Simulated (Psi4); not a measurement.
# A workflow on SnNH4Cl (SMILES [NH2][SnH2][Cl]), part 2 of 2

Psi4 1.11. The steps go on from the part before.

## (6) The doublet anion: a geometry optimisation at UMP2/def2-SVPD (density fitting, core potential, density fitting for correlation) (run 5)

calc.dat

```
memory 1.6 GB

molecule {
  -1 2
  N     -0.910124     0.319171    -0.870308
  Sn     0.589107     0.039735     0.472320
  Cl     0.729530    -2.241524     1.179852
  H     -1.856160     0.165498    -0.526899
  H     -0.807388    -0.155649    -1.765026
  H      0.221230     0.913749     1.873939
  H      2.062610     0.353020    -0.298656
  symmetry c1
}

set basis def2-SVPD
set reference uhf
set geom_maxiter 50
set num_frozen_docc 10

e, wfn = opt('mp2', return_wfn=True)
print_variables()
```

Run with:

```
psi4 calc.dat calc.out -n 1
```

calc.out:

```text
[...]
    !!!  WARNING: ECP capability is in beta. Please check occupations closely.  !!!
[...]
  Running in c1 symmetry.
[...]
  Nuclear repulsion =  183.469476505467554
[...]
  Multiplicity = 2
[...]
  Nalpha       = 26
  Nbeta        = 25
[...]
    Number of basis functions: 111
[...]
   @DF-UHF iter   1:  -729.15946217595535   -1.41332e+00   6.00490e-03 DIIS/ADIIS
[...]
	Warning: cc_lambda option is changed to TRUE
	For this residual convergence, default PCG convergence is:     1.00e-07
[...]
	DF-SCS-MP2 Total Energy (a.u.)     :  -729.88562653206623
	DF-SOS-MP2 Total Energy (a.u.)     :  -729.87998050932185
[...]
   @DF-UHF iter  15:  -729.47893114650321   -1.13687e-12   4.63867e-11 DIIS
[...]
   @S^2 Observed:                7.612528751E-01
[...]
    Orbital Energies [Eh]
    ---------------------
    Alpha Occupied:
       1A   -104.546954     2A    -15.380342     3A    -10.305773
       4A     -7.781986     5A     -7.778262     6A     -7.778220
       7A     -5.701544     8A     -3.890431     9A     -3.888428
      10A     -3.888009    11A     -1.161001    12A     -1.158469
      13A     -1.153426    14A     -1.153003    15A     -1.151200
      16A     -0.922184    17A     -0.817842    18A     -0.491570
      19A     -0.455571    20A     -0.319341    21A     -0.288539
      22A     -0.288251    23A     -0.244700    24A     -0.223928
      25A     -0.213570    26A     -0.101232
    Alpha Virtual:
[...]
  @DF-UHF Final Energy:  -729.47893114650321
   => Energetics <=
    Nuclear Repulsion Energy =            168.6272881534077328
    One-Electron Energy =               -1434.3632279961902896
    Two-Electron Energy =                 536.2570086962792857
    Total Energy =                       -729.4789311465032142
  UHF NO Occupations:
  HONO-2 :   24  A 1.9985111
  HONO-1 :   25  A 1.9977576
[...]
 Multipole Moments:
 ------------------------------------------------------------------------------------
     Multipole            Electronic (a.u.)      Nuclear  (a.u.)        Total (a.u.)
 ------------------------------------------------------------------------------------
 L = 1.  Multiply by 2.5417464519 to convert [e a0] to [Debye]
 Dipole X            :         21.5024194          -21.0554323            0.4469871
 Dipole Y            :         35.2797363          -33.9426841            1.3370522
 Dipole Z            :          9.2976877           -9.2524316            0.0452560
 Magnitude           :                                                    1.4105156
[...]
	DF-SCS-MP2 Total Energy (a.u.)     :  -729.94003201752923
	DF-SOS-MP2 Total Energy (a.u.)     :  -729.93546157062451
	DF-SCS(N)-MP2 Total Energy (a.u.)  :  -729.68848469380373
[...]
	DF-MP2 Total Energy (a.u.)         :  -729.94917291133891
[...]
    Final optimized geometry and variables:
    Molecular point group: c1
    Full point group: C1
    Geometry (in Angstrom), charge = -1, multiplicity = 2:
    N           -1.323093895169     0.673724476935    -1.295828399643
    SN           0.271145174345     0.546512024695     0.091272767903
    CL          -0.340692814171    -2.242096254179     0.281355010815
    H           -2.157518889970     0.302183713882    -0.832346300408
    H           -1.139669004220    -0.016143039441    -2.030386323859
    H           -0.267306018756     1.838242260422     1.169027012851
    H            1.510680263013     1.290322590794    -0.922707638236
  Variable Map:
  ----------------------------------------------------------------------------
  "CURRENT CORRELATION ENERGY"           =>      -0.470241764836
[...]
```

On the terminal:

```text
Optimizer: Optimization complete!
```

Wall time 2.9 min (1 thread of Intel Xeon Platinum 8488C (Sapphire Rapids), shared host); peak memory 0.74 GiB.

The path in brief:

```csv
step,energy from the first frame kept (eV),largest force (eV/Å)
0,0.0000,1.1220
1,-0.3668,2.5428
2,-1.0604,3.4860
3,-1.2705,0.5799
4,-1.3316,0.3747
5,-1.3599,0.9643
6,-1.4074,0.2811
7,-1.4149,0.2128
8,-1.4180,0.0931
9,-1.4202,0.0585
10,-1.4215,0.0260
11,-1.4219,0.0241
12,-1.4219,0.0051
13,-1.4219,0.0030
```

After the run. Bond lengths: N1–Sn2 2.117 Å, Sn2–Cl3 2.861 Å, N1–H4 1.024 Å, N1–H5 1.024 Å, Sn2–H6 1.766 Å, Sn2–H7 1.766 Å. Angles: N1–Sn2–Cl3 86.6°, N1–Sn2–H6 97.3°, N1–Sn2–H7 97.3°, Cl3–Sn2–H6 127.4°, Cl3–Sn2–H7 126.8°, Sn2–N1–H4 107.2°, Sn2–N1–H5 107.1°, H6–Sn2–H7 104.9°, H4–N1–H5 103.1°.

## (7) Summary of results

The summary covers parts 1 to 2.

```
                                                                         quantity          value
                                    run 1, MP2/def2-SVPD: total energy at the end  -729.94245 Eh
               run 1, MP2/def2-SVPD: correlation energy (10 core orbitals frozen)     -457.5 mEh
                                              doublet cation, run 2: total energy  -729.53676 Eh
doublet cation, run 2: HOMO energy (Hartree–Fock orbitals) (highest over α and β)      -15.87 eV
 doublet cation, run 2: LUMO energy (Hartree–Fock orbitals) (lowest over α and β)       -8.54 eV
              doublet cation, run 2: correlation energy (10 core orbitals frozen)     -424.3 mEh
                         doublet cation, run 2: ⟨S²⟩ of the reference determinant          0.759
                                   doublet cation, run 3: total energy at the end  -729.56349 Eh
doublet cation, run 3: HOMO energy (Hartree–Fock orbitals) (highest over α and β)      -16.25 eV
 doublet cation, run 3: LUMO energy (Hartree–Fock orbitals) (lowest over α and β)       -6.57 eV
              doublet cation, run 3: correlation energy (10 core orbitals frozen)     -418.8 mEh
                         doublet cation, run 3: ⟨S²⟩ of the reference determinant          0.758
                                               doublet anion, run 4: total energy  -729.89692 Eh
 doublet anion, run 4: HOMO energy (Hartree–Fock orbitals) (highest over α and β)        1.54 eV
  doublet anion, run 4: LUMO energy (Hartree–Fock orbitals) (lowest over α and β)        5.32 eV
               doublet anion, run 4: correlation energy (10 core orbitals frozen)     -472.5 mEh
                          doublet anion, run 4: ⟨S²⟩ of the reference determinant          0.753
                                    doublet anion, run 5: total energy at the end  -729.94917 Eh
 doublet anion, run 5: HOMO energy (Hartree–Fock orbitals) (highest over α and β)       -2.75 eV
  doublet anion, run 5: LUMO energy (Hartree–Fock orbitals) (lowest over α and β)        5.33 eV
               doublet anion, run 5: correlation energy (10 core orbitals frozen)     -470.2 mEh
                          doublet anion, run 5: ⟨S²⟩ of the reference determinant          0.761
           adiabatic electron affinity (to the doublet anion, no zero-point term)       0.183 eV
          adiabatic ionisation energy (to the doublet cation, no zero-point term)      10.312 eV
```

What this shows: The adiabatic electron affinity (to the doublet anion, no zero-point term) is 0.18 eV (4.2 kcal/mol). The adiabatic ionisation energy (to the doublet cation, no zero-point term) is 10.31 eV (995 kJ/mol). The optimisation (run 1, MP2/def2-SVPD) took 21 steps and changed the energy by -0.119 eV. The optimisation (doublet cation, run 3) took 11 steps and changed the energy by -0.727 eV. The HOMO (doublet anion, run 4) lies at positive energy, 1.54 eV: the electron is unbound at this level or held by a compact basis; values depend on the basis. The optimisation (doublet anion, run 5) took 14 steps and changed the energy by -1.422 eV.
